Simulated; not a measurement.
**BH₃STe: an energy map over angle B1–Te2–S3 and dihedral B1–Te2–S3–H6**

A grid of calculations on BH₃STe, SMILES B[Te]S, to see where the energy is lowest and how it rises around there.

The runs use an electronic-structure code; RKS PBE0-D4/def2-TZVP.

## 1. The starting structure

SMILES `B[Te]S`, 6 atoms, charge 0, spin multiplicity 1.

Atoms are counted from 1 here; the program's logs count them from 0.

Bond lengths: B1–Te2 2.110 Å, B1–H4 1.216 Å, B1–H5 1.210 Å, Te2–S3 2.466 Å, S3–H6 1.364 Å. Angles: Te2–B1–H4 114.9°, Te2–B1–H5 120.9°, H4–B1–H5 124.2°, B1–Te2–S3 100.6°, Te2–S3–H6 94.6°.

As a file:

| atom | x (Å) | y (Å) | z (Å) |
| --- | --- | --- | --- |
| B1 | -0.90698 | 0.34946 | -0.92174 |
| Te2 | -0.74605 | -0.66514 | 0.92126 |
| S3 | 1.69218 | -1.01393 | 1.03330 |
| H4 | -2.04243 | 0.62487 | -1.25703 |
| H5 | 0.07764 | 0.61370 | -1.57430 |
| H6 | 1.92564 | 0.09104 | 1.79852 |

This geometry comes from a loose relaxation at PBE in a small basis, which is not shown.

## 2. The minimum at this level

input.yaml reads:

```yaml
crystal:
  periodic: [false, false, false]
  atoms:
    - { symbol: B, position_ang: [-0.90698, 0.349464, -0.921739] }
    - { symbol: Te, position_ang: [-0.746054, -0.665145, 0.921259] }
    - { symbol: S, position_ang: [1.692184, -1.013928, 1.033296] }
    - { symbol: H, position_ang: [-2.042431, 0.62487, -1.257034] }
    - { symbol: H, position_ang: [0.077639, 0.613699, -1.574298] }
    - { symbol: H, position_ang: [1.925642, 0.09104, 1.798516] }
basis:
  gaussian: { orbitals: def2-TZVP }
hamiltonian:
  xc: pbe0
  dispersion: d4
output:
  forces: true
relax:
  f_tol: 0.003
  max_steps: 120
```

On the command line:

```sh
$ dft run input.yaml --threads 1 --pin off --max-ram 2560MiB --backend cpu --events-out ev --progress --plain --runs-dir out
```

Standard output:

```text
Warning: RAYON_NUM_THREADS=1 ignored (pool sized by the plan → 1); use --threads N
The last accepted step is kept in <dir> (removed where the run ends without a failure and the disk answers)
Engine: dft, x86_64-unknown-linux-gnu
Functional definition: PBE0
  parameter a = 0.25
  parameter kappa = 0.804
  parameter beta = 0.06672455060314922
  exchange = (1 - a)*pbe_x(kappa = kappa, mu = beta*pi^2/3) + a*exact_x
  correlation = pbe_c(beta = beta)
1010 factors; their error is unknown
mean field evaluation 1: about -18846.1496 eV, gradient 3.4e1 eV
mean field evaluation 2: about -18842.7350 eV, gradient 4.9e1 eV
mean field evaluation 4: about -18849.9369 eV, gradient 1.6e0 eV
mean field evaluation 8: about -18849.9407 eV, gradient 8.0e-2 eV
mean field evaluation 16: about -18850.1068 eV, gradient 4.0e-4 eV
mean field -18850.10682917 eV, -692.7286489108 hartree, gradient 4.1e-5 eV, S^2 0.000000; 0 other end points of the search recorded, 0 dependent functions left out
the calculation of the forces begins
reference -18850.10685849 eV, -692.7286499880 hartree; 24, 24 occupied and 112, 112 virtual orbitals, 1010 factors
relax step   1: F+E_penalty+E_count = -18850.22877662 eV  Δ(F+E_penalty+E_count) = +0.000e0 eV  max|allowed force component| = 6.952e-1 eV/Å  Δτ_max = 0.0000 Å  (29 SCF iters, accepted)
these checks for a lower state are left out or cut short: starts, cluster_reference, orbital_swaps, neighbouring_geometries, increment
1010 factors; their error is unknown
mean field -18850.13733806 eV, -692.7297700917 hartree, gradient 1.4e-5 eV, S^2 0.000000; 0 other end points of the search recorded, 0 dependent functions left out
the calculation of the forces begins
reference -18850.13736716 eV, -692.7297711610 hartree; 24, 24 occupied and 112, 112 virtual orbitals, 1010 factors
relax step   2: F+E_penalty+E_count = -18850.26103506 eV  Δ(F+E_penalty+E_count) = -3.226e-2 eV  max|allowed force component| = 5.349e-1 eV/Å  Δτ_max = 0.0743 Å  (32 SCF iters, accepted)
these checks for a lower state are left out or cut short: starts, cluster_reference, orbital_swaps, neighbouring_geometries, increment
1010 factors; their error is unknown
mean field evaluation 32: about -18850.1483 eV, gradient 1.2e-5 eV
mean field -18850.14829149 eV, -692.7301726228 hartree, gradient 1.2e-5 eV, S^2 0.000000; 0 other end points of the search recorded, 0 dependent functions left out
the calculation of the forces begins
reference -18850.14832065 eV, -692.7301736943 hartree; 24, 24 occupied and 112, 112 virtual orbitals, 1010 factors
relax step   3: F+E_penalty+E_count = -18850.27112873 eV  Δ(F+E_penalty+E_count) = -1.009e-2 eV  max|allowed force component| = 1.019e-1 eV/Å  Δτ_max = 0.0572 Å  (32 SCF iters, accepted)
these checks for a lower state are left out or cut short: starts, cluster_reference, orbital_swaps, neighbouring_geometries, increment
1010 factors; their error is unknown
mean field -18850.11700753 eV, -692.7290229585 hartree, gradient 2.0e-5 eV, S^2 0.000000; 0 other end points of the search recorded, 0 dependent functions left out
the calculation of the forces begins
reference -18850.11703684 eV, -692.7290240357 hartree; 24, 24 occupied and 112, 112 virtual orbitals, 1010 factors
relax step   4: F+E_penalty+E_count = -18850.24006704 eV  Δ(F+E_penalty+E_count) = +3.106e-2 eV  max|allowed force component| = 5.177e-1 eV/Å  Δτ_max = 0.0922 Å  (31 SCF iters, rejected (line search))
these checks for a lower state are left out or cut short: starts, cluster_reference, orbital_swaps, neighbouring_geometries, increment
1010 factors; their error is unknown
mean field -18850.14943591 eV, -692.7302146795 hartree, gradient 1.1e-5 eV, S^2 0.000000; 0 other end points of the search recorded, 0 dependent functions left out
the calculation of the forces begins
reference -18850.14946509 eV, -692.7302157519 hartree; 24, 24 occupied and 112, 112 virtual orbitals, 1010 factors
relax step   5: F+E_penalty+E_count = -18850.27238983 eV  Δ(F+E_penalty+E_count) = -1.261e-3 eV  max|allowed force component| = 6.970e-2 eV/Å  Δτ_max = 0.0309 Å  (33 SCF iters, accepted)
these checks for a lower state are left out or cut short: starts, cluster_reference, orbital_swaps, neighbouring_geometries, increment
1010 factors; their error is unknown
mean field -18850.14922672 eV, -692.7302069919 hartree, gradient 1.1e-5 eV, S^2 0.000000; 0 other end points of the search recorded, 0 dependent functions left out
the calculation of the forces begins
reference -18850.14925588 eV, -692.7302080636 hartree; 24, 24 occupied and 112, 112 virtual orbitals, 1010 factors
relax step   6: F+E_penalty+E_count = -18850.27237410 eV  Δ(F+E_penalty+E_count) = +1.573e-5 eV  max|allowed force component| = 5.812e-2 eV/Å  Δτ_max = 0.0210 Å  (33 SCF iters, rejected (line search))
these checks for a lower state are left out or cut short: starts, cluster_reference, orbital_swaps, neighbouring_geometries, increment
1010 factors; their error is unknown
mean field -18850.14980489 eV, -692.7302282392 hartree, gradient 1.1e-5 eV, S^2 0.000000; 0 other end points of the search recorded, 0 dependent functions left out
the calculation of the forces begins
reference -18850.14983406 eV, -692.7302293113 hartree; 24, 24 occupied and 112, 112 virtual orbitals, 1010 factors
relax step   7: F+E_penalty+E_count = -18850.27280132 eV  Δ(F+E_penalty+E_count) = -4.115e-4 eV  max|allowed force component| = 2.233e-2 eV/Å  Δτ_max = 0.0105 Å  (34 SCF iters, accepted)
these checks for a lower state are left out or cut short: starts, cluster_reference, orbital_swaps, neighbouring_geometries, increment
1010 factors; their error is unknown
mean field evaluation 64: about -18850.1498 eV, gradient 2.6e-4 eV
mean field -18850.14977099 eV, -692.7302269935 hartree, gradient 1.1e-5 eV, S^2 0.000000; 0 other end points of the search recorded, 0 dependent functions left out
the calculation of the forces begins
reference -18850.14980015 eV, -692.7302280651 hartree; 24, 24 occupied and 112, 112 virtual orbitals, 1010 factors
relax step   8: F+E_penalty+E_count = -18850.27285160 eV  Δ(F+E_penalty+E_count) = -5.028e-5 eV  max|allowed force component| = 1.594e-2 eV/Å  Δτ_max = 0.0101 Å  (34 SCF iters, accepted)
these checks for a lower state are left out or cut short: starts, cluster_reference, orbital_swaps, neighbouring_geometries, increment
1010 factors; their error is unknown
mean field -18850.14956931 eV, -692.7302195820 hartree, gradient 1.1e-5 eV, S^2 0.000000; 0 other end points of the search recorded, 0 dependent functions left out
the calculation of the forces begins
reference -18850.14959848 eV, -692.7302206538 hartree; 24, 24 occupied and 112, 112 virtual orbitals, 1010 factors
relax step   9: F+E_penalty+E_count = -18850.27264916 eV  Δ(F+E_penalty+E_count) = +2.024e-4 eV  max|allowed force component| = 3.621e-2 eV/Å  Δτ_max = 0.0128 Å  (33 SCF iters, rejected (line search))
these checks for a lower state are left out or cut short: starts, cluster_reference, orbital_swaps, neighbouring_geometries, increment
1010 factors; their error is unknown
mean field -18850.14972509 eV, -692.7302253068 hartree, gradient 1.1e-5 eV, S^2 0.000000; 0 other end points of the search recorded, 0 dependent functions left out
the calculation of the forces begins
reference -18850.14975426 eV, -692.7302263785 hartree; 24, 24 occupied and 112, 112 virtual orbitals, 1010 factors
relax step  10: F+E_penalty+E_count = -18850.27280986 eV  Δ(F+E_penalty+E_count) = +4.174e-5 eV  max|allowed force component| = 3.490e-2 eV/Å  Δτ_max = 0.0063 Å  (34 SCF iters, rejected (line search))
these checks for a lower state are left out or cut short: starts, cluster_reference, orbital_swaps, neighbouring_geometries, increment
1010 factors; their error is unknown
mean field -18850.14982045 eV, -692.7302288111 hartree, gradient 1.1e-5 eV, S^2 0.000000; 0 other end points of the search recorded, 0 dependent functions left out
the calculation of the forces begins
reference -18850.14984961 eV, -692.7302298828 hartree; 24, 24 occupied and 112, 112 virtual orbitals, 1010 factors
relax step  11: F+E_penalty+E_count = -18850.27289775 eV  Δ(F+E_penalty+E_count) = -4.615e-5 eV  max|allowed force component| = 3.936e-3 eV/Å  Δτ_max = 0.0031 Å  (34 SCF iters, accepted)
these checks for a lower state are left out or cut short: starts, cluster_reference, orbital_swaps, neighbouring_geometries, increment
1010 factors; their error is unknown
mean field -18850.14985413 eV, -692.7302300487 hartree, gradient 1.1e-5 eV, S^2 0.000000; 0 other end points of the search recorded, 0 dependent functions left out
the calculation of the forces begins
reference -18850.14988329 eV, -692.7302311205 hartree; 24, 24 occupied and 112, 112 virtual orbitals, 1010 factors
relax step  12: F+E_penalty+E_count = -18850.27290498 eV  Δ(F+E_penalty+E_count) = -7.227e-6 eV  max|allowed force component| = 4.099e-3 eV/Å  Δτ_max = 0.0043 Å  (34 SCF iters, accepted)
these checks for a lower state are left out or cut short: starts, cluster_reference, orbital_swaps, neighbouring_geometries, increment
1010 factors; their error is unknown
mean field evaluation 96: about -18849.9847 eV, gradient 5.8e-1 eV
mean field -18850.14983821 eV, -692.7302294638 hartree, gradient 1.1e-5 eV, S^2 0.000000; 0 other end points of the search recorded, 0 dependent functions left out
the calculation of the forces begins
reference -18850.14986738 eV, -692.7302305356 hartree; 24, 24 occupied and 112, 112 virtual orbitals, 1010 factors
relax step  13: F+E_penalty+E_count = -18850.27289537 eV  Δ(F+E_penalty+E_count) = +9.602e-6 eV  max|allowed force component| = 1.061e-2 eV/Å  Δτ_max = 0.0058 Å  (33 SCF iters, rejected (line search))
these checks for a lower state are left out or cut short: starts, cluster_reference, orbital_swaps, neighbouring_geometries, increment
1010 factors; their error is unknown
mean field -18850.14985579 eV, -692.7302301097 hartree, gradient 1.1e-5 eV, S^2 0.000000; 0 other end points of the search recorded, 0 dependent functions left out
the calculation of the forces begins
reference -18850.14988495 eV, -692.7302311815 hartree; 24, 24 occupied and 112, 112 virtual orbitals, 1010 factors
relax step  14: F+E_penalty+E_count = -18850.27290808 eV  Δ(F+E_penalty+E_count) = -3.106e-6 eV  max|allowed force component| = 2.119e-3 eV/Å  Δτ_max = 0.0028 Å  (34 SCF iters, accepted)
1010 factors; their error is unknown
mean field evaluation 128: about -18850.1499 eV, gradient 1.2e-2 eV
mean field -18850.14985579 eV, -692.7302301097 hartree, gradient 1.1e-5 eV, S^2 0.000000; 1 other end points of the search recorded, 0 dependent functions left out
the calculation of the forces begins
reference -18850.14988495 eV, -692.7302311815 hartree; 24, 24 occupied and 112, 112 virtual orbitals, 1010 factors
Total energy: -18850.27293725 eV, -692.7347532699 hartree
Atom 0 at    -0.897635     0.345363    -0.912591 Å, force     0.001992    -0.001746    -0.000098 eV/Å
Atom 1 at    -0.720202    -0.657919     0.917386 Å, force     0.000607    -0.000512    -0.000816 eV/Å
Atom 2 at     1.655163    -0.988479     1.011014 Å, force    -0.001611     0.002119     0.000835 eV/Å
Atom 3 at    -2.010518     0.617439    -1.246382 Å, force    -0.001737     0.001414    -0.000617 eV/Å
Atom 4 at     0.070073     0.602175    -1.553808 Å, force    -0.000760    -0.000163     0.000806 eV/Å
Atom 5 at     1.903119     0.081421     1.784381 Å, force     0.001508    -0.001112    -0.000109 eV/Å
Dipole moment:    -0.101263     0.140003     0.130684 e Å
```

Run time: 31 s. Hardware: 1 thread of AMD EPYC 9R45 (Zen 5), shared host; peak memory 0.29 GiB.

Along the way: (the energy doesn't fall at every step)

| step | energy from step 1 (eV) | largest force component (eV/Å) |
| --- | --- | --- |
| 1 | 0.0000 | 0.6952 |
| 2 | -0.0323 | 0.5349 |
| 3 | -0.0424 | 0.1018 |
| 4 | -0.0113 | 0.5177 |
| 5 | -0.0436 | 0.0697 |
| 6 | -0.0436 | 0.0581 |
| 7 | -0.0440 | 0.0223 |
| 8 | -0.0441 | 0.0159 |
| 9 | -0.0439 | 0.0362 |
| 10 | -0.0440 | 0.0349 |
| 11 | -0.0441 | 0.0039 |
| 12 | -0.0441 | 0.0041 |
| 13 | -0.0441 | 0.0106 |
| 14 | -0.0441 | 0.0021 |

Distances of close pairs at the start and the end, largest changes first:

| bond | before (Å) | after (Å) | change (Å) |
| --- | --- | --- | --- |
| Te2–S3 | 2.466 | 2.400 | -0.066 |
| B1–H4 | 1.216 | 1.193 | -0.022 |
| B1–H5 | 1.210 | 1.189 | -0.021 |
| S3–H6 | 1.364 | 1.343 | -0.021 |
| B1–Te2 | 2.110 | 2.094 | -0.015 |

(Part 1 of 2 ends here.)
